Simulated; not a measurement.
**Mt in [Rn] 5f14 6d7 7s2: an all-electron calculation**

Aim: the levels, the sizes of the orbitals and the parts of the energy of neutral meitnerium.

Method: scalar-relativistic Kohn-Sham, BLYP, spin-polarised, spherical densities, finite nucleus; open shells are filled with parallel spins first. Code: a radial shooting solver on a logarithmic mesh, Libxc functionals.

## 1. The atom as given

```
element            : meitnerium (Z = 109)
charge             : 0
electrons          : 109
configuration      : [Rn] 5f14 6d7 7s2
nuclear rms radius : 6.0196 fm
```

Outer shells as boxes (Hund's rule):

Mt
```
[Rn] core
5f [↑↓][↑↓][↑↓][↑↓][↑↓][↑↓][↑↓]
6d [↑↓][↑↓][↑ ][↑ ][↑ ]
7s [↑↓]
```

In the logs a row gives level, spin channel, occupation and eigenvalue; Etot, Ekin, Encl (electron-nucleus), Eh (Hartree) and Exc are energies, all in hartree; err is the last residual, it the number of iterations.

## 2. The calculation

Settings of this run:

```text
Z 109
configuration [Rn] 5f14 6d7 7s2
relativity scalar-relativistic
functional b88,lyp
spin polarised
nucleus finite rms 6.0196 fm
c 137.035999084
```

The run is started by

```
python run_ks.py task.json out
```

This one command runs every case of the session in turn.

Log:

```text
1s      1   1.0000       -6559.11638745
2s      1   1.0000       -1317.31025364
2p      1   3.0000       -1009.02758816
3s      1   1.0000        -350.13480512
3p      1   3.0000        -267.52923064
3d      1   5.0000        -214.33938338
4s      1   1.0000         -98.22063655
4p      1   3.0000         -71.45768781
4d      1   5.0000         -51.20397836
4f      1   7.0000         -31.96348310
5s      1   1.0000         -24.58056538
5p      1   3.0000         -15.75061285
5d      1   5.0000          -8.48567141
5f      1   7.0000          -1.82978656
6s      1   1.0000          -4.11893741
6p      1   3.0000          -1.87241142
6d      1   5.0000          -0.23352570
7s      1   1.0000          -0.30901305
1s      2   1.0000       -6559.11642764
2s      2   1.0000       -1317.30720987
2p      2   3.0000       -1009.02476272
3s      2   1.0000        -350.13365777
3p      2   3.0000        -267.52805766
3d      2   5.0000        -214.33723406
4s      2   1.0000         -98.21805725
4p      2   3.0000         -71.45540542
4d      2   5.0000         -51.20125288
4f      2   7.0000         -31.96087029
5s      2   1.0000         -24.57433645
5p      2   3.0000         -15.74512581
5d      2   5.0000          -8.48028530
5f      2   7.0000          -1.81835955
6s      2   1.0000          -4.09485336
6p      2   3.0000          -1.82789285
6d      2   2.0000          -0.18157010
7s      2   1.0000          -0.27196584
Etot -43590.9489343031
Ekin 56381.6111281161
Encl -114997.35588139531
Eh 15674.016301112464
Exc -649.2204821363592
err 4.525442344948436e-09
it 15
```

It took 0.36 s on 1 thread of Arm Neoverse V2, shared host; peak memory 0.23 GiB.

Residual by iteration: 1.8e+01, 1.0e+01, 1.9e+00, 2.1e-01, 1.3e-02, 3.3e-03, 9.5e-04, 5.8e-04, 1.8e-04, 1.2e-05, 8.7e-06, 6.4e-08, 2.5e-08, 4.5e-09, 4.5e-09.

## 3. Orbitals and density

From the orbitals of this run (lengths in bohr):

```tsv
level	occupation	energy (eV)	<r>	outermost maximum (interpolated)	90 % within	nodes
1s down	1	-178483	0.01033	0.00567	0.0196	0
1s up	1	-178483	0.01033	0.00567	0.0196	0
2s up	1	-35846	0.04335	0.0362	0.0685	1
2s down	1	-35846	0.04335	0.0362	0.0685	1
2p up	3	-27457	0.04306	0.0331	0.0708	0
2p down	3	-27457	0.04306	0.0331	0.0708	0
3s up	1	-9527.7	0.1129	0.104	0.167	2
3s down	1	-9527.6	0.1129	0.104	0.167	2
3p up	3	-7279.8	0.1216	0.112	0.182	1
3p down	3	-7279.8	0.1216	0.112	0.182	1
3d up	5	-5832.5	0.1120	0.0925	0.173	0
3d down	5	-5832.4	0.1120	0.0925	0.173	0
4s up	1	-2672.7	0.2410	0.231	0.344	3
4s down	1	-2672.6	0.2410	0.231	0.344	3
4p up	3	-1944.5	0.2683	0.256	0.386	2
4p down	3	-1944.4	0.2683	0.256	0.386	2
4d up	5	-1393.3	0.2770	0.259	0.408	1
4d down	5	-1393.3	0.2770	0.259	0.408	1
4f up	7	-869.77	0.2639	0.219	0.402	0
4f down	7	-869.70	0.2639	0.219	0.402	0
5s up	1	-668.87	0.4785	0.462	0.673	4
5s down	1	-668.70	0.4785	0.462	0.673	4
5p up	3	-428.60	0.5508	0.526	0.780	3
5p down	3	-428.45	0.5508	0.526	0.780	3
5d up	5	-230.91	0.6251	0.581	0.902	2
5d down	5	-230.76	0.6249	0.581	0.901	2
6s up	1	-112.08	1.000	0.932	1.41	5
6s down	1	-111.43	0.9974	0.931	1.41	5
6p up	3	-50.951	1.262	1.14	1.81	4
5f up	7	-49.791	0.7768	0.654	1.18	1
6p down	3	-49.739	1.256	1.13	1.80	4
5f down	7	-49.480	0.7742	0.654	1.18	1
7s up	1	-8.409	2.671	2.26	3.93	6
7s down	1	-7.401	2.756	2.29	4.09	6
6d up	5	-6.355	1.972	1.54	3.05	3
6d down	2	-4.941	2.028	1.54	3.19	3
```

Radial density 4πr²ρ:

```tsv
r (bohr)	4πr²ρ (e/bohr)
0.000631	35.24
0.00101	58.27
0.00162	90.80
0.00260	129.6
0.00414	161.5
0.00663	167.7
0.0106	147.3
0.0170	156.0
0.0273	217.4
0.0434	203.5
0.0697	192.4
0.112	208.5
0.179	156.3
0.287	133.1
0.460	68.60
0.732	48.08
1.17	19.00
1.88	6.542
3.02	1.766
4.83	0.1813
```

Electron localisation function: r (bohr), ELF and a bar.

```
 0.000462  1.00 ##############################
 0.000740  1.00 ##############################
  0.00119  1.00 ##############################
  0.00189  1.00 ##############################
  0.00303  1.00 ##############################
  0.00485  0.98 #############################
  0.00778  0.81 ########################
   0.0125  0.37 ###########
   0.0198  0.49 ###############
   0.0318  0.75 #######################
   0.0510  0.40 ############
   0.0817  0.61 ##################
    0.131  0.47 ##############
    0.210  0.63 ###################
    0.334  0.40 ############
    0.536  0.63 ###################
    0.859  0.46 ##############
     1.38  0.51 ###############
     2.21  0.44 #############
     3.51  0.33 ##########
     5.63  0.03 #
```

Slater integrals of the outer shells (eV):

```tsv
integral	shells	value
F0	6d, 6d	12.556
F2	6d, 6d	6.518
F4	6d, 6d	4.303
F0	6d, 7s	10.337
G2	6d, 7s	3.798
F0	6d, 5f	16.030
F2	6d, 5f	4.513
F4	6d, 5f	2.207
G1	6d, 5f	1.603
G3	6d, 5f	1.396
```

X-ray form factor f at sin θ/λ (1/Å): 0.05: 107.54, 0.15: 98.71, 0.25: 88.23, 0.4: 74.55, 0.6: 60.53, 1: 43.14, 1.5: 31.52.

## 4. Results

| quantity | value |
| --- | --- |
| total energy | -43590.9489 hartree |
| exchange-correlation share of it | 1.49 % |
| −T/E | 1.2934 |
| highest occupied level | 6d down, -4.941 eV |
| most extended occupied level | 7s down, <r> = 2.76 bohr |
| radius at density 0.001 e/bohr³ | 4.56 bohr |
| maxima of the radial density | 5 |

**Reading.** The radial density shows 5 maxima for 7 occupied principal shells; where shells overlap, one shows as a shoulder or not at all. −T/E is 1.293: with relativity the kinetic term as defined here no longer equals −E. No measured value stands beside this run: past hassium the ground configuration itself is only predicted.
